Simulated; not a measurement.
# Y2C3: from a guess to a relaxed structure, part 2 of 3

The task: take a trial cell of Y2C3 to zero force and stress.

DFT PBE, scalar-relativistic, plane waves, PAW. Earlier steps stand in the parts before.

## (4) Coarse relaxation

input.yaml reads:

```yaml
crystal:
  lattice:
    - [0.0, 4.6138761, 4.6138761]
    - [4.6138761, 0.0, 4.6138761]
    - [4.6138761, 4.6138761, 0.0]
  atoms:
    - { symbol: "Y", position: [0.25, 0.25, 0.25] }
    - { symbol: "Y", position: [0.75, 0.75, 0.75] }
    - { symbol: "Y", position: [0.5, 0.5, 0.5] }
    - { symbol: "Y", position: [0.0, 0.0, 0.0] }
    - { symbol: C, position: [0.7261805, 0.2738195, 0.2738195] }
    - { symbol: C, position: [0.2738195, 0.7261805, 0.7261805] }
    - { symbol: C, position: [0.2738195, 0.7261805, 0.2738195] }
    - { symbol: C, position: [0.7261805, 0.2738195, 0.7261805] }
    - { symbol: C, position: [0.2738195, 0.2738195, 0.7261805] }
    - { symbol: C, position: [0.7261805, 0.7261805, 0.2738195] }
basis:
  ecutwfc: 420
kpoints:
  mp_grid: { grid: [4, 4, 4] }
hamiltonian:
  xc: pbe
scf:
  occupations: { method: gaussian, width: 0.1 }
  lower_state_search: "off"
output:
  forces: true
  stress: true
  eigenvalues: true
relax:
  adjacent_minimum: "off"
  f_tol: 0.04
  max_steps: 70
  cell: { stress_tol: 0.4 }
```

On the command line:

```
> dft run input.yaml --threads 1 --pin off --max-ram 2560MiB --backend cpu --events-out ev --progress --plain --runs-dir out
```

The log of the run:

```text
Warning: RAYON_NUM_THREADS=1 ignored (pool sized by the plan → 1); use --threads N
Engine: dft, aarch64-unknown-linux-gnu
Pseudopotentials: kind: paw
Pseudopotential: Y, paw, valence charge 11, recommended cutoff 420 eV (normal), Y.paw
Pseudopotential: C, paw, valence charge 4, recommended cutoff 420 eV (normal), C.paw
Functional definition: PBE
  parameter kappa = 0.804
  parameter beta = 0.06672455060314922
  exchange = pbe_x(kappa = kappa, mu = beta*pi^2/3)
  correlation = pbe_c(beta = beta)
Crystal: 10 atoms, lattice volume = 196.439 Å³
Basis set: ecut = 420 eV, 3839 PW (Γ), exchange–correlation on 90×90×90 points (8 copies of the dense FFT grid, shifted against one another)
Bands: 44, of which v1, the nominal top of the filled ones, is band 34 counted from 1 (33 counted from 0)
Symmetry: 48 space group operations
Space group: Fm-3m (ITA 225), of the structure as read, at distance tolerance 5.8e-5 Å
k-points: 8 of 64
Non-local potential: Y, projectors of the file, l = 0: 3, l = 1: 2, l = 2: 2, l = 3: 1
Non-local potential: C, projectors of the file, l = 0: 2, l = 1: 2, l = 2: 1
PAW form: soft (Blöchl's): semilocal exchange-correlation on the pseudo side does not see the compensation charge
PAW one-centre angular grid: Y, 590 points (default); XC on 64 Gauss nodes
PAW one-centre angular grid: C, 110 points (default); XC on 64 Gauss nodes
Initial density: superposition of atomic densities (neutral atoms: chi_scale 0, normalization atom), corrected by the library's trained network
Initial wavefunctions: pseudopotential atomic-orbital guess
Functional: x = pbe(κ = 0.804, μ = 0.2195149727645171), c = pbe(β = 0.06672455060314922)
SCF iter   1: F=—  HF=-16881.511031 eV  |F-HF|=—  |Δ(HF+E_count)|=         —  Δρ=1.10e-2  dr2=2.11e-1  ethr=1.77e-3  ⟨swp⟩=4.4  Hψ=1393  notcnv=0
preconditioner: auto → Kerker (q_TF=auto, 2.286 Å⁻¹)  [metal: Δε(μ)=0.109 eV  Ē_g=5.361 eV  σ=0.100 eV  W_gap=0.48  n_scr=50 (ndim 8)  ℏωp=15.9 eV  f_vac=0.000  D(μ)=7.65/eV (n_scr^D=58)]
SCF iter   2: F=—  HF=-16881.473491 eV  |F-HF|=—  |Δ(HF+E_count)|=   3.75e-2  Δρ=5.48e-3  dr2=5.53e-2  ethr=3.10e-4  ⟨swp⟩=1.1  Hψ=417  notcnv=0
SCF iter   3: F=—  HF=-16881.461510 eV  |F-HF|=—  |Δ(HF+E_count)|=   1.20e-2  Δρ=7.14e-4  dr2=2.07e-3  ethr=8.13e-5  ⟨swp⟩=2.0  Hψ=455  notcnv=0
SCF iter   4: F=—  HF=-16881.461295 eV  |F-HF|=—  |Δ(HF+E_count)|=   2.15e-4  Δρ=2.03e-4  dr2=1.68e-4  ethr=3.04e-6  ⟨swp⟩=2.0  Hψ=417  notcnv=0
SCF iter   5: F=—  HF=-16881.461289 eV  |F-HF|=—  |Δ(HF+E_count)|=   5.82e-6  Δρ=4.88e-5  dr2=6.55e-6  ethr=2.47e-7  ⟨swp⟩=2.0  Hψ=420  notcnv=0
SCF iter   6: F=—  HF=-16881.461424 eV  |F-HF|=—  |Δ(HF+E_count)|=   1.35e-4  Δρ=1.19e-5  dr2=3.22e-7  ethr=9.63e-9  ⟨swp⟩=2.0  Hψ=465  notcnv=0  defer=3
SCF iter   7: F=-16881.461425 eV  HF=-16881.461425 eV  |F-HF|=4.95e-9  |Δ(HF+E_count)|=   1.14e-7  Δρ=2.91e-6  dr2=2.22e-8  ethr=1.47e-10  ⟨swp⟩=8.8  Hψ=1348  notcnv=0
SCF 1 converged in 7 iterations: F = -16881.461425 eV  dr2 = 2.22e-8
relax step   1: F+E_penalty+E_count = -16881.46142455 eV  Δ(F+E_penalty+E_count) = +0.000e0 eV  max|allowed force component| = 3.149e0 eV/Å  Δτ_max = 0.0000 Å  P = -8.090 GPa  Ω = 196.439 Å³  (7 SCF iters, dr2 threshold 1.00e-7 eV, accepted)
Crystal: 10 atoms, lattice volume = 169.591 Å³
Basis set: ecut = 420 eV, 3287 PW (Γ), exchange–correlation on 90×90×90 points (8 copies of the dense FFT grid, shifted against one another)
Initial density: handed on by an earlier stage of this run
Initial wavefunctions: those handed on with the density
iter 1 solved again at ethr=1.98e-3 eV; its pass at ethr=3.10e-3 eV (dr2=1.34e0 eV) is discarded
SCF iter   1: F=—  HF=-16884.739730 eV  |F-HF|=—  |Δ(HF+E_count)|=         —  Δρ=1.59e-2  dr2=1.35e0  ethr=1.98e-3  ⟨swp⟩=1.0  Hψ=1893  notcnv=0
preconditioner: auto → Resta (q_TF=auto, 2.343 Å⁻¹)  ε∞=9.6  [insulator: Δε(μ)=0.184 eV  Ē_g=5.845 eV  σ=0.100 eV  W_gap=0.67  n_scr=26 (ndim 8)  ℏωp=17.1 eV  f_vac=0.000  D(μ)=9.79/eV (n_scr^D=112)  ε∞_Penn≈9.6]
SCF iter   2: F=—  HF=-16884.497246 eV  |F-HF|=—  |Δ(HF+E_count)|=   2.42e-1  Δρ=8.00e-3  dr2=3.31e-1  ethr=1.98e-3  ⟨swp⟩=2.0  Hψ=489  notcnv=0
SCF iter   3: F=—  HF=-16884.418025 eV  |F-HF|=—  |Δ(HF+E_count)|=   7.92e-2  Δρ=1.40e-3  dr2=3.91e-3  ethr=4.87e-4  ⟨swp⟩=2.2  Hψ=522  notcnv=0
SCF iter   4: F=—  HF=-16884.417661 eV  |F-HF|=—  |Δ(HF+E_count)|=   3.64e-4  Δρ=2.51e-4  dr2=8.41e-5  ethr=5.76e-6  ⟨swp⟩=2.0  Hψ=472  notcnv=0
SCF iter   5: F=—  HF=-16884.417849 eV  |F-HF|=—  |Δ(HF+E_count)|=   1.89e-4  Δρ=5.22e-5  dr2=6.53e-6  ethr=1.24e-7  ⟨swp⟩=2.1  Hψ=467  notcnv=0
SCF iter   6: F=-16884.417853 eV  HF=-16884.417853 eV  |F-HF|=1.09e-7  |Δ(HF+E_count)|=   3.32e-6  Δρ=1.29e-5  dr2=2.85e-7  ethr=1.47e-9  ⟨swp⟩=7.1  Hψ=1452  notcnv=0
SCF 2 converged in 6 iterations: F = -16884.417853 eV  dr2 = 2.85e-7
relax step   2: F+E_penalty+E_count = -16884.41785291 eV  Δ(F+E_penalty+E_count) = -2.956e0 eV  max|allowed force component| = 3.885e-1 eV/Å  Δτ_max = 0.1934 Å  P = -0.436 GPa  Ω = 169.591 Å³  energy of the carried Pulay correction = +2.601e-2 eV  (6 SCF iters, dr2 threshold 1.00e-6 eV, accepted)
Crystal: 10 atoms, lattice volume = 168.479 Å³
iter 1 solved again at ethr=3.14e-5 eV; its pass at ethr=3.10e-3 eV (dr2=2.14e-2 eV) is discarded
SCF iter   1: F=—  HF=-16884.454370 eV  |F-HF|=—  |Δ(HF+E_count)|=         —  Δρ=2.34e-3  dr2=2.18e-2  ethr=3.14e-5  ⟨swp⟩=1.1  Hψ=1230  notcnv=0
preconditioner: auto → Kerker (q_TF=auto, 2.345 Å⁻¹)  [metal: Δε(μ)=0.094 eV  Ē_g=5.795 eV  σ=0.100 eV  W_gap=0.44  n_scr=26 (ndim 8)  ℏωp=17.2 eV  f_vac=0.000  D(μ)=9.17/eV (n_scr^D=88)]
SCF iter   2: F=—  HF=-16884.451390 eV  |F-HF|=—  |Δ(HF+E_count)|=   2.98e-3  Δρ=1.46e-3  dr2=9.52e-3  ethr=3.14e-5  ⟨swp⟩=1.0  Hψ=352  notcnv=0
SCF iter   3: F=—  HF=-16884.449118 eV  |F-HF|=—  |Δ(HF+E_count)|=   2.27e-3  Δρ=1.93e-4  dr2=4.13e-5  ethr=1.40e-5  ⟨swp⟩=2.0  Hψ=442  notcnv=0
SCF iter   4: F=—  HF=-16884.449273 eV  |F-HF|=—  |Δ(HF+E_count)|=   1.55e-4  Δρ=4.51e-5  dr2=7.71e-6  ethr=6.08e-8  ⟨swp⟩=2.2  Hψ=541  notcnv=0
iter 5 did not close the SCF: its close was put off for the readings that it lacked (scf_convergence_deferred on its scf_iter line)
SCF iter   5: F=-16884.449273 eV  HF=-16884.449273 eV  |F-HF|=2.79e-8  |Δ(HF+E_count)|=   5.51e-7  Δρ=1.14e-5  dr2=2.85e-7  ethr=1.13e-8  ⟨swp⟩=2.0  Hψ=442  notcnv=0
SCF iter   6: F=-16884.449273 eV  HF=-16884.449273 eV  |F-HF|=5.22e-9  |Δ(HF+E_count)|=   1.71e-8  Δρ=2.92e-6  dr2=1.82e-8  ethr=4.20e-10  ⟨swp⟩=3.1  Hψ=1194  notcnv=0
SCF 3 converged in 6 iterations: F = -16884.449273 eV  dr2 = 1.82e-8
relax step   3: F+E_penalty+E_count = -16884.44927288 eV  Δ(F+E_penalty+E_count) = -3.142e-2 eV  max|allowed force component| = 5.491e-3 eV/Å  Δτ_max = 0.0261 Å  P = +0.102 GPa  Ω = 168.479 Å³  energy of the carried Pulay correction = +2.717e-2 eV  (6 SCF iters, dr2 threshold 1.00e-6 eV, accepted)
Initial wavefunctions: pseudopotential atomic-orbital guess (no wavefunctions were taken with the density)
iter 1 solved again at ethr=5.57e-8 eV; its pass at ethr=3.10e-3 eV (dr2=3.79e-5 eV) is discarded
SCF iter   1: F=—  HF=-16884.435884 eV  |F-HF|=—  |Δ(HF+E_count)|=         —  Δρ=2.81e-4  dr2=2.22e-5  ethr=5.57e-8  ⟨swp⟩=3.0  Hψ=2168  notcnv=0
preconditioner: auto → Kerker (q_TF=auto, 2.345 Å⁻¹)  [metal: Δε(μ)=0.091 eV  Ē_g=5.792 eV  σ=0.100 eV  W_gap=0.43  n_scr=26 (ndim 8)  ℏωp=17.2 eV  f_vac=0.000  D(μ)=9.23/eV (n_scr^D=88)]
SCF iter   2: F=—  HF=-16884.435952 eV  |F-HF|=—  |Δ(HF+E_count)|=   6.76e-5  Δρ=1.47e-4  dr2=4.51e-6  ethr=3.27e-8  ⟨swp⟩=2.0  Hψ=495  notcnv=0
SCF iter   3: F=—  HF=-16884.436116 eV  |F-HF|=—  |Δ(HF+E_count)|=   1.64e-4  Δρ=2.10e-5  dr2=1.36e-7  ethr=6.63e-9  ⟨swp⟩=2.0  Hψ=495  notcnv=0
iter 4 did not close the SCF: its close was put off for the readings that it lacked (scf_convergence_deferred on its scf_iter line)
SCF iter   4: F=-16884.436117 eV  HF=-16884.436117 eV  |F-HF|=4.33e-10  |Δ(HF+E_count)|=   4.51e-7  Δρ=6.73e-7  dr2=3.79e-10  ethr=2.01e-10  ⟨swp⟩=2.0  Hψ=495  notcnv=0
iter 5 did not close the SCF: its close was put off for the readings that it lacked (scf_convergence_deferred on its scf_iter line)
SCF iter   5: F=-16884.436117 eV  HF=-16884.436117 eV  |F-HF|=1.09e-11  |Δ(HF+E_count)|=  5.13e-10  Δρ=1.43e-7  dr2=3.23e-11  ethr=1.00e-12  ⟨swp⟩=2.4  Hψ=590  notcnv=0
SCF iter   6: F=-16884.436117 eV  HF=-16884.436117 eV  |F-HF|=3.64e-12  |Δ(HF+E_count)|=  1.46e-11  Δρ=3.53e-8  dr2=2.82e-12  ethr=1.00e-12  ⟨swp⟩=1.2  Hψ=760  notcnv=0
SCF 4 converged in 6 iterations: F = -16884.436117 eV  dr2 = 2.82e-12
relax step   4: F+E_penalty+E_count = -16884.43611663 eV  Δ(F+E_penalty+E_count) = +1.316e-2 eV  max|allowed force component| = 5.548e-3 eV/Å  Δτ_max = 0.0000 Å  P = -0.036 GPa  Ω = 168.479 Å³  stress off target by 3.57e-2 GPa  SCF on the basis re-selected at this cell (its energy is not comparable with the rows above)  (6 SCF iters)
basis re-selected at this cell: Δ(F+E_penalty+E_count) = +1.316e-2 eV, ΔP = -0.138 GPa vs the last step (what re-selecting the basis moved, of the pressure what is left beyond the Pulay correction that the steps carried, after the strain that the cell walked since its last selection, with what the two solves' SCF thresholds leave and, on support functions, any second-order correction that the steps lacked; it is no measure of the basis error at this ecutwfc). This SCF's stress stands 3.57e-2 GPa from its target on what of the cell is left free (relax.cell.stress_tol is 4.00e-1 GPa) and its largest allowed force component is 5.55e-3 eV/Å (relax.f_tol is 4.00e-2 eV/Å): within both
SCF converged after 6 iterations
Free energy (F): -16884.436117 eV
Harris-Foulkes:  -16884.436117 eV  (|F-HF|=3.64e-12)
Internal energy: -16884.389959 eV  (E = F + TS)
E sigma→0 (E₀):  -16884.413038 eV
Entropy (-TS):   -0.046158 eV (-4.616 meV/atom)
Fermi energy:    8.603578 eV
--- Per-component energies (eV) ---
  E_band       = -404.049555
  E_kinetic    = 1711.252377
  E_local      = -2880.488400  (includes V_loc(G=0)·N_el)
  E_nonlocal   = 368.385536
  E_hartree    = 890.754978
  E_xc         = -972.545679
  E_vxc        = -1141.262666  (∫ρ·V_xc dr)
  E_paw        = -11889.403184  (= ΣΔE_a)
  E_vpaw       = -243.446375  (= ΣTr[D̂ρ^β])
  E_aug_tail   = 0.000030  (compensation charges beyond the density's cutoff)
  E_ewald      = -4112.345615
  E_smearing   = -0.046158  (= −TS)
  E_closure    = -0.000000  (closes the sum)
  Σ components = -16884.436117   (vs F -16884.436117, Δ=0.00e0)
--- Forces (eV/Å), atoms counted from 1 ---
  atom   1  Y     -0.00000000    -0.00000000     0.00000000
  atom   2  Y      0.00000000     0.00000000    -0.00000000
  atom   3  Y      0.00000000    -0.00000000    -0.00000000
  atom   4  Y      0.00000000    -0.00000000     0.00000000
  atom   5  C     -0.00554751     0.00000000     0.00000000
  atom   6  C      0.00554751    -0.00000000    -0.00000000
  atom   7  C      0.00000000    -0.00554751     0.00000000
  atom   8  C     -0.00000000     0.00554751    -0.00000000
  atom   9  C      0.00000000    -0.00000000    -0.00554751
  atom  10  C     -0.00000000     0.00000000     0.00554751
  max |Σ_I F_I| component: 8.67e-19 eV/Å
--- Stress (GPa, compression-positive) ---
       -0.035670       0.000000       0.000000
        0.000000      -0.035670      -0.000000
        0.000000       0.000000      -0.035670
  P = ⅓ Tr σ = -0.0357 GPa (-0.357 kbar)
--- Band table (eV; the first three rows and the last of 8) ---
  k-point 0: bands = ["-34.5779", "-34.5741", "-30.8859", "-30.8790", "-14.4590", "-14.4590", "-14.4590", "-14.4333", "-14.4333", "-14.4333", "-11.5563", "-11.5563", "-11.5563", "-11.4098", "-11.4098", "-11.4098", "-1.6678", "-0.1633", "-0.1633", "1.0581", "1.0581", "1.0581", "5.3565", "5.3565", "5.3565", "6.4165", "6.6347", "6.6347", "7.6287", "7.6287", "7.6287", "8.9853", "8.9853", "8.9853", "10.5373", "10.5373", "10.5373", "10.6612", "10.6612", "10.7034", "10.7034", "10.7034", "10.7978", "10.7978"]
  k-point 1: bands = ["-34.5773", "-34.5746", "-30.8852", "-30.8798", "-14.4583", "-14.4560", "-14.4560", "-14.4377", "-14.4377", "-14.4359", "-11.5344", "-11.5344", "-11.5321", "-11.4379", "-11.4311", "-11.4311", "-1.3247", "0.0007", "0.0007", "0.5471", "0.8533", "0.8533", "5.3154", "5.5984", "5.5984", "6.8029", "7.0492", "7.0492", "7.0890", "7.4651", "7.4651", "7.9848", "7.9848", "9.1744", "9.7341", "9.7341", "9.9058", "10.0545", "10.0545", "10.2615", "10.9973", "10.9973", "11.3989", "12.0059"]
  k-point 2: bands = ["-34.5759", "-34.5759", "-30.8840", "-30.8811", "-14.4481", "-14.4481", "-14.4475", "-14.4475", "-14.4475", "-14.4475", "-11.4875", "-11.4863", "-11.4831", "-11.4831", "-11.4819", "-11.4819", "-0.4576", "-0.4558", "0.4080", "0.4080", "0.4097", "0.4097", "5.6959", "5.6974", "6.3460", "6.3460", "6.3479", "6.3479", "7.7844", "7.7844", "7.7862", "7.7862", "8.5214", "8.5226", "9.2338", "9.2338", "9.2340", "9.2340", "9.6758", "9.6770", "11.5676", "11.5676", "11.5677", "11.5677"]
  k-point 7: bands = ["-34.5759", "-34.5759", "-30.8840", "-30.8811", "-14.4704", "-14.4704", "-14.4492", "-14.4492", "-14.4248", "-14.4248", "-11.5692", "-11.5692", "-11.4815", "-11.4802", "-11.3980", "-11.3980", "-0.6716", "-0.6710", "0.3321", "0.3336", "0.9099", "0.9099", "5.3998", "5.3998", "6.4959", "6.4975", "7.0497", "7.0526", "7.0868", "7.0868", "7.3117", "7.3127", "7.6019", "7.6019", "8.8743", "8.8757", "9.3508", "9.3508", "10.2216", "10.2216", "12.0863", "12.0863", "12.3857", "12.3858"]
--- Relaxed structure (3 steps of the walk, 3 accepted, 1 SCFs on fresh bases) ---
  F+E_penalty+E_count = -16884.43611663 eV   max|allowed force component| = 5.548e-3 eV/Å   (the final SCF, on the basis selected at the relaxed cell)
  cell:  # Å, volume = 168.4786 Å³
    - [-2.2674405353608388e-33, 4.383674389008922, 4.383674389008922]
    - [4.383674389008922, -5.891524105812519e-34, 4.383674389008922]
    - [4.383674389008922, 4.383674389008922, 2.2292252643918132e-35]
  atoms:
    - { symbol: Y, position: [0.25, 0.25, 0.25] }
    - { symbol: Y, position: [0.75, 0.75, 0.75] }
    - { symbol: Y, position: [0.5, 0.5, 0.5] }
    - { symbol: Y, position: [2.2869467472601638e-33, -2.2869467472601638e-33, -1.7116010641893542e-33] }
    - { symbol: C, position: [0.7499585172804603, 0.25004148271953974, 0.25004148271953974] }
    - { symbol: C, position: [0.25004148271953963, 0.7499585172804604, 0.7499585172804604] }
    - { symbol: C, position: [0.25004148271953974, 0.7499585172804603, 0.25004148271953974] }
    - { symbol: C, position: [0.7499585172804604, 0.25004148271953963, 0.7499585172804604] }
    - { symbol: C, position: [0.25004148271953974, 0.25004148271953974, 0.7499585172804603] }
    - { symbol: C, position: [0.7499585172804604, 0.7499585172804604, 0.25004148271953963] }
```

Wall time 13 s (1 thread of Arm Neoverse V2, shared host); peak memory 0.44 GiB.

The steps of the relaxation:

```
step  energy from step 1 (eV/cell)  largest force component (eV/Å)  pressure (GPa)  volume (Å³)
   1                        0.0000                          3.1492           -8.09       196.44
   2                       -2.9564                          0.3885           -0.44       169.59
   3                       -2.9878                          0.0055            0.10       168.48
   4                       -2.9747                          0.0055           -0.04       168.48
```

Step 1 is the start. Step 4 repeats the geometry before it on a plane-wave basis chosen anew for that cell, so its energy need not be comparable with the rows above.

Lengths and angles in the start's conventional setting:

|  | before | after | change |
| --- | --- | --- | --- |
| a (Å) | 9.228 | 8.767 | -5.0 % |
| b (Å) | 9.228 | 8.767 | -5.0 % |
| c (Å) | 9.228 | 8.767 | -5.0 % |
| volume (Å³/atom) | 19.64 | 16.85 | -14.2 % |
| shortest distance (Å) | 2.087 | 2.191 | +5.0 % |
| space group (0.01 Å) | Fm-3m | Pm-3m | changed |

## (5) Spin check on a coarse mesh

input.yaml reads:

```yaml
crystal:
  lattice:
    - [4.383674389, 0.0, 0.0]
    - [0.0, 4.383674389, 0.0]
    - [0.0, 0.0, 4.383674389]
  atoms:
    - { symbol: "Y", position: [0.5, 0.5, 0.5] }
    - { symbol: "Y", position: [0.0, 0.0, 0.0] }
    - { symbol: C, position: [0.5, 0.0, 0.0], spin: 1.0 }
    - { symbol: C, position: [0.0, 0.5, 0.0], spin: 1.0 }
    - { symbol: C, position: [0.0, 0.0, 0.5], spin: 1.0 }
basis:
  ecutwfc: 420
kpoints:
  mp_grid: { grid: [4, 4, 4] }
hamiltonian:
  xc: pbe
scf:
  occupations: { method: gaussian, width: 0.1 }
  lower_state_search: "off"
output:
  forces: true
  stress: true
  eigenvalues: true
  populations: true
magnetization:
  spin_polarized: true
```

On the command line:

```
> dft run input.yaml --threads 1 --pin off --max-ram 2560MiB --backend cpu --events-out ev --progress --plain --runs-dir out
```

The log of the run (excerpt; [...] marks lines left out):

```text
[...]
SCF converged after 33 iterations
Magnetization: -0.0001 μB (16.9999 up, 17.0001 down)
Absolute magnetization: 0.0001 μB (∫|ρ↑−ρ↓|, with the PAW one-centre terms)
Spin contamination: 0.0000 ħ² per cell (⟨S²⟩ above its minimum at these occupations)
[...]
       -0.000000       1.463620       0.000000
        0.000000      -0.000000       1.463620
  P = ⅓ Tr σ = 1.4636 GPa (14.636 kbar)
--- Band table (eV; the first three rows and the last of 20) ---
[... band rows left out ...]
[...]
--- Löwdin populations: 5 sites ---
  site symbol       q [e]    m [muB]
     0      Y      9.8524     0.0000
     1      Y     10.8611    -0.0000
     2      C      4.4039    -0.0000
     3      C      4.4039    -0.0000
     4      C      4.4039    -0.0000
  spilling = 0.002201 (of n_electrons = 34.000000)
```

It took 7 s on 1 thread of Arm Neoverse V2, shared host; peak memory 0.32 GiB.

By site:

| atom | Löwdin electrons |
| --- | --- |
| Y1 | 9.85 |
| Y2 | 10.86 |
| C3 | 4.40 |
| C4 | 4.40 |
| C5 | 4.40 |

The largest site moment that stays is 0.00 μB and the cell's total 0.00 μB. The workflow keeps spin only above 0.25 μB on a site, so the next run goes without spin.

(Part 2 of 3 ends here.)
